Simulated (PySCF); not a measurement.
# C₆H₄O: NMR shifts, electronic excitations and K edges in gas and solvents, part 2 of 2

PySCF 2.14.0. Atoms count from 0.

### 6 Ultraviolet spectrum: CAM-B3LYP/def2-SVPD in acetone

Job settings and geometry (Å):

```
{"job": {"kind": "uv", "xc": "CAM-B3LYP", "basis": "def2-SVPD", "solvent": "acetone", "nstates": 6, "ntriplets": 0}, "charge": 0, "multiplicity": 1}
C      1.020698    -2.893611    -0.209272
C      0.641379    -1.741921    -0.159353
C      0.176737    -0.409141    -0.097687
C     -1.084116     0.121972     0.030726
C     -0.920849     1.536023     0.035127
C      0.421141     1.755986    -0.090672
O      1.088927     0.594709    -0.171260
H      1.361827    -3.911271    -0.254751
H     -2.007259    -0.446348     0.111314
H     -1.697470     2.292524     0.120773
H      1.024209     2.659245    -0.135463
```

With the program's defaults for keys left out, this is: TDDFT CAM-B3LYP/def2-SVPD, vertical, IEF-PCM acetone (non-equilibrium linear response), core orbitals frozen in the response.

The program printed:

```text
coarse grid: 10088 points
cycle   1  E = -305.6930529616  dE =  1.473e+00  |g| = 4.613e-01  |ddm| = 1.293e+01
cycle   2  E = -305.7000632505  dE = -7.010e-03  |g| = 4.802e-01  |ddm| = 1.916e+00
cycle   3  E = -305.7412298963  dE = -4.117e-02  |g| = 7.519e-02  |ddm| = 7.342e-01
cycle   4  E = -305.7421435198  dE = -9.136e-04  |g| = 3.542e-02  |ddm| = 2.154e-01
cycle   5  E = -305.7424289505  dE = -2.854e-04  |g| = 8.187e-03  |ddm| = 1.316e-01
cycle   6  E = -305.7424450034  dE = -1.605e-05  |g| = 2.254e-03  |ddm| = 2.846e-02
cycle   7  E = -305.7424463409  dE = -1.337e-06  |g| = 7.976e-04  |ddm| = 6.839e-03
final grid: 99944 points
cycle   8  E = -305.8104697918  dE = -2.825e-05  |g| = 3.039e-03  |ddm| = 1.158e-01
cycle   9  E = -305.8104689720  dE =  8.197e-07  |g| = 3.803e-03  |ddm| = 1.343e-02
cycle  10  E = -305.8104718605  dE = -2.888e-06  |g| = 4.686e-04  |ddm| = 5.656e-03
cycle  11  E = -305.8104719082  dE = -4.773e-08  |g| = 1.329e-04  |ddm| = 1.392e-03
cycle  12  E = -305.8104719123  dE = -4.080e-09  |g| = 6.373e-05  |ddm| = 6.003e-04
cycle  13  E = -305.8104719133  dE = -9.660e-10  |g| = 1.356e-05  |ddm| = 1.317e-04
converged SCF energy = -305.8104719133

Static polarisability (au): isotropic 99.611, principal 57.778 86.008 155.045

Singlet excitations
state   eV       nm        f      main configurations
  1   5.0803    244.0   0.46163   H->L 0.94
  2   5.4679    226.7   0.00010   H->L+2 0.56, H->L+1 0.31
  3   6.0587    204.6   0.00009   H-2->L 0.91
  4   6.3468    195.3   0.01140   H->L+1 0.62, H->L+2 0.31
  5   6.5690    188.7   0.00377   H-1->L 0.58, H->L+4 0.38
  6   6.8763    180.3   0.12783   H-3->L 0.27, H-2->L+2 0.23, H->L+4 0.18
```

Run time: 20 s. Hardware: 1 thread of Arm Neoverse V1, shared host; peak memory 0.81 GiB.

Key values: HOMO -7.76 eV, LUMO 0.15 eV; lowest singlet 5.08 eV.

### 7 Excited states and response: CAM-B3LYP/def2-SVPD in dichloromethane

The job, as its differences from that of step 6:

```diff
@@ -1,2 +1,2 @@
-{"job": {"kind": "uv", "xc": "CAM-B3LYP", "basis": "def2-SVPD", "solvent": "acetone", "nstates": 6, "ntriplets": 0}, "charge": 0, "multiplicity": 1}
+{"job": {"kind": "uv", "xc": "CAM-B3LYP", "basis": "def2-SVPD", "solvent": "dichloromethane", "nstates": 6, "ntriplets": 0}, "charge": 0, "multiplicity": 1}
 C      1.020698    -2.893611    -0.209272
```

Method: TDDFT CAM-B3LYP/def2-SVPD, vertical, IEF-PCM dichloromethane (non-equilibrium linear response), core orbitals frozen in the response.

The program printed:

```text
coarse grid: 10088 points
cycle   1  E = -305.6921932528  dE =  1.474e+00  |g| = 4.619e-01  |ddm| = 1.292e+01
cycle   2  E = -305.6991852692  dE = -6.992e-03  |g| = 4.813e-01  |ddm| = 1.932e+00
cycle   3  E = -305.7404956205  dE = -4.131e-02  |g| = 7.579e-02  |ddm| = 7.335e-01
cycle   4  E = -305.7414193143  dE = -9.237e-04  |g| = 3.577e-02  |ddm| = 2.174e-01
cycle   5  E = -305.7417100573  dE = -2.907e-04  |g| = 8.373e-03  |ddm| = 1.327e-01
cycle   6  E = -305.7417267704  dE = -1.671e-05  |g| = 2.334e-03  |ddm| = 2.895e-02
cycle   7  E = -305.7417281759  dE = -1.406e-06  |g| = 8.368e-04  |ddm| = 7.028e-03
final grid: 99944 points
cycle   8  E = -305.8097562526  dE = -2.816e-05  |g| = 3.089e-03  |ddm| = 1.157e-01
cycle   9  E = -305.8097553062  dE =  9.464e-07  |g| = 3.914e-03  |ddm| = 1.350e-02
cycle  10  E = -305.8097583828  dE = -3.077e-06  |g| = 4.744e-04  |ddm| = 5.839e-03
cycle  11  E = -305.8097584321  dE = -4.926e-08  |g| = 1.369e-04  |ddm| = 1.411e-03
cycle  12  E = -305.8097584363  dE = -4.192e-09  |g| = 6.898e-05  |ddm| = 6.074e-04
cycle  13  E = -305.8097584374  dE = -1.119e-09  |g| = 1.341e-05  |ddm| = 1.367e-04
cycle  14  E = -305.8097584374  dE = -4.775e-11  |g| = 4.497e-06  |ddm| = 3.954e-05
converged SCF energy = -305.8097584374

Static polarisability (au): isotropic 96.626, principal 55.684 83.214 150.980

Singlet excitations
state   eV       nm        f      main configurations
  1   5.0632    244.9   0.47353   H->L 0.94
  2   5.4683    226.7   0.00010   H->L+2 0.57, H->L+1 0.31
  3   6.0470    205.0   0.00009   H-2->L 0.91
  4   6.3528    195.2   0.01174   H->L+1 0.63, H->L+2 0.30
  5   6.5648    188.9   0.00346   H-1->L 0.57, H->L+4 0.38
  6   6.8626    180.7   0.13151   H-3->L 0.27, H-2->L+2 0.23, H->L+4 0.18
```

It took 21 s on 1 thread of Arm Neoverse V1, shared host; peak memory 0.81 GiB.

Key values: HOMO -7.75 eV, LUMO 0.16 eV; lowest singlet 5.06 eV.

### 8 K-edge absorption: BHandHLYP/aug-pcX-1+pcseg-1

The job, as its differences from that of step 7:

```diff
@@ -1,2 +1,2 @@
-{"job": {"kind": "uv", "xc": "CAM-B3LYP", "basis": "def2-SVPD", "solvent": "dichloromethane", "nstates": 6, "ntriplets": 0}, "charge": 0, "multiplicity": 1}
+{"job": {"kind": "xas", "xc": "BHandHLYP", "basis": {"default": "aug-pcX-1", "H": "pcseg-1"}}, "charge": 0, "multiplicity": 1}
 C      1.020698    -2.893611    -0.209272
```

With the program's defaults for keys left out, this is: core-valence-separated TDA BHandHLYP/aug-pcX-1 H:pcseg-1, K edges, non-relativistic, gas phase.

The program printed:

```text
coarse grid: 10088 points
cycle   1  E = -305.8488832375  dE =  1.584e+00  |g| = 4.708e-01  |ddm| = 5.800e+00
cycle   2  E = -305.8694267355  dE = -2.054e-02  |g| = 4.159e-01  |ddm| = 1.354e+00
cycle   3  E = -305.8984044669  dE = -2.898e-02  |g| = 8.541e-02  |ddm| = 4.694e-01
cycle   4  E = -305.8994023248  dE = -9.979e-04  |g| = 4.144e-02  |ddm| = 1.403e-01
cycle   5  E = -305.8997791387  dE = -3.768e-04  |g| = 1.144e-02  |ddm| = 6.159e-02
cycle   6  E = -305.8998078755  dE = -2.874e-05  |g| = 3.694e-03  |ddm| = 2.036e-02
cycle   7  E = -305.8998108165  dE = -2.941e-06  |g| = 1.116e-03  |ddm| = 6.797e-03
final grid: 99944 points
cycle   8  E = -305.9524893340  dE = -8.619e-05  |g| = 3.572e-03  |ddm| = 6.334e-02
cycle   9  E = -305.9524878621  dE =  1.472e-06  |g| = 4.099e-03  |ddm| = 9.419e-03
cycle  10  E = -305.9524912941  dE = -3.432e-06  |g| = 7.811e-04  |ddm| = 5.433e-03
cycle  11  E = -305.9524914105  dE = -1.165e-07  |g| = 3.046e-04  |ddm| = 1.356e-03
cycle  12  E = -305.9524914321  dE = -2.161e-08  |g| = 9.377e-05  |ddm| = 4.821e-04
cycle  13  E = -305.9524914342  dE = -2.082e-09  |g| = 1.826e-05  |ddm| = 1.313e-04
cycle  14  E = -305.9524914343  dE = -1.202e-10  |g| = 7.158e-06  |ddm| = 4.923e-05
converged SCF energy = -305.9524914343

C K edge
   eV          f      from atoms
  283.233   0.05151   C3
  283.353   0.06607   C0
  283.357   0.05783   C0
  283.575   0.03550   C1
  283.594   0.04812   C1
  283.743   0.05756   C4
  284.227   0.06318   C5
  284.800   0.05284   C2
  285.443   0.00854   C4
  285.975   0.01511   C4
  286.077   0.01062   C0
  286.217   0.01611   C3
  286.433   0.00714   C3
  286.903   0.00172   C1 C0
  286.986   0.00315   C0 C1
  287.119   0.02141   C1
  287.175   0.00021   C4
  287.222   0.00212   C3
  287.405   0.00562   C4
  287.408   0.01989   C2
  287.433   0.01740   C5
  287.461   0.00302   C3
  287.566   0.00575   C0
  287.593   0.00218   C4
  287.612   0.00070   C1
  287.632   0.00746   C0
  287.686   0.00181   C3
  287.701   0.00398   C4

O K edge
   eV          f      from atoms
  532.565   0.03066   O6
  535.403   0.01419   O6
  536.115   0.00689   O6
  536.446   0.00078   O6
  536.590   0.01308   O6
  536.889   0.00313   O6
  537.187   0.00520   O6
  537.317   0.00002   O6
```

It took 24 s on 1 thread of Arm Neoverse V1, shared host; peak memory 0.97 GiB.

### 9 Comparing the runs: NMR shifts

Shifts (ppm) of some atoms, chosen among heavy atoms and hydrogens apart, with basis size and wall time:

| run | C5 | C3 | C4 | C0 | H8 | H7 | O6 | functions | time |
| --- | --- | --- | --- | --- | --- | --- | --- | --- | --- |
| PBE0/pcSseg-1 in acetone | 151.1 | 127.7 | 118.1 | 94.5 | 7.21 | 4.03 | 321.8 | 139 | 12 s |
| PBE0/pcSseg-1 in dichloromethane | 150.8 | 127.3 | 117.9 | 94.1 | 7.17 | 3.97 | 321.6 | 139 | 11 s |

The continuum's effect on the ground state:

| solvent | ε | polarisation energy (Eh) | μ (D) |
| --- | --- | --- | --- |
| dichloromethane | 8.93 | -0.0072 | 1.33 |
| acetone | 20.49 | -0.0082 | 1.37 |

### 10 Side by side: electronic excitations

Excitations and ground-state properties, with basis size and wall time:

| run | lowest singlet (eV) | brightest (eV) | f | gap (eV) | α (Å³) | μ (D) | functions | time |
| --- | --- | --- | --- | --- | --- | --- | --- | --- |
| CAM-B3LYP/def2-SVPD | 5.19 | 5.19 | 0.366 | 7.91 | 10.97 | 1.03 | 175 | 26 s |
| CAM-B3LYP/def2-SVPD in acetone | 5.08 | 5.08 | 0.462 | 7.91 | 14.76 | 1.46 | 175 | 20 s |
| CAM-B3LYP/def2-SVPD in dichloromethane | 5.06 | 5.06 | 0.474 | 7.91 | 14.32 | 1.41 | 175 | 21 s |

The continuum's effect on the ground state:

| solvent | ε | polarisation energy (Eh) | μ (D) |
| --- | --- | --- | --- |
| dichloromethane | 8.93 | -0.0067 | 1.41 |
| acetone | 20.49 | -0.0076 | 1.46 |

### 11 What came out

This closing draws on all 2 parts.

| quantity | value |
| --- | --- |
| point group | Cs |
| rotational constants (main isotopes) | 9.30, 2.00, 1.65 GHz |
| ¹³C shifts against TMS (PBE0/pcSseg-1, acetone) | 151.1, 139.5, 127.7, 118.1, 94.5, 77.6 ppm |
| ¹H shifts against TMS (PBE0/pcSseg-1, acetone) | 7.62, 7.21, 6.87, 4.03 ppm |
| ¹⁷O shifts against H2O (PBE0/pcSseg-1, acetone) | 321.8 ppm |
| lowest singlet (CAM-B3LYP/def2-SVPD) | 5.19 eV (239 nm), f = 0.366 |
| C K edge | first line 283.23 eV, strongest 283.35 eV (f = 0.066) |
| O K edge | first line 532.57 eV, strongest 532.57 eV (f = 0.031) |
| range of the shift of C5 | 150.8 to 151.1 ppm |
| range of the lowest singlet | 5.06 to 5.19 eV |

**Reading.** The optimisation took 6 steps and gained 0.051 eV; among the close pairs (by a distance rule), C0–H7 changed most, from 1.049 to 1.074 Å. At PBE0/pcSseg-1: Shielding is most anisotropic at O6 (span 357 ppm, paramagnetic term -376 ppm). NICS(1)zz of -26 ppm above the planar ring from C2 marks a diatropic (aromatic) ring current. At the C edge the strongest single line lifts a 1s electron of C0 into several orbitals, led by LUMO+4 (weight 0.40), 0.1 eV above the first line. At the O edge the strongest single line lifts a 1s electron of O6 into LUMO (weight 0.82), and it is the first line. Absolute edge energies from this method are off by several eV; spacings are better. In ppm, C5 moves most: its shift spreads over 0.4 ppm, from 150.8 (PBE0/pcSseg-1 in dichloromethane) to 151.1 (PBE0/pcSseg-1 in acetone). The continuum holds electrostatics alone: no hydrogen bonds to the solvent, and the gas-phase geometry is kept. The lowest singlet runs from 5.06 eV (CAM-B3LYP/def2-SVPD in dichloromethane) to 5.19 eV (CAM-B3LYP/def2-SVPD), while the orbital gap is 7.91 eV. The lowest state need not be the same one in every run.
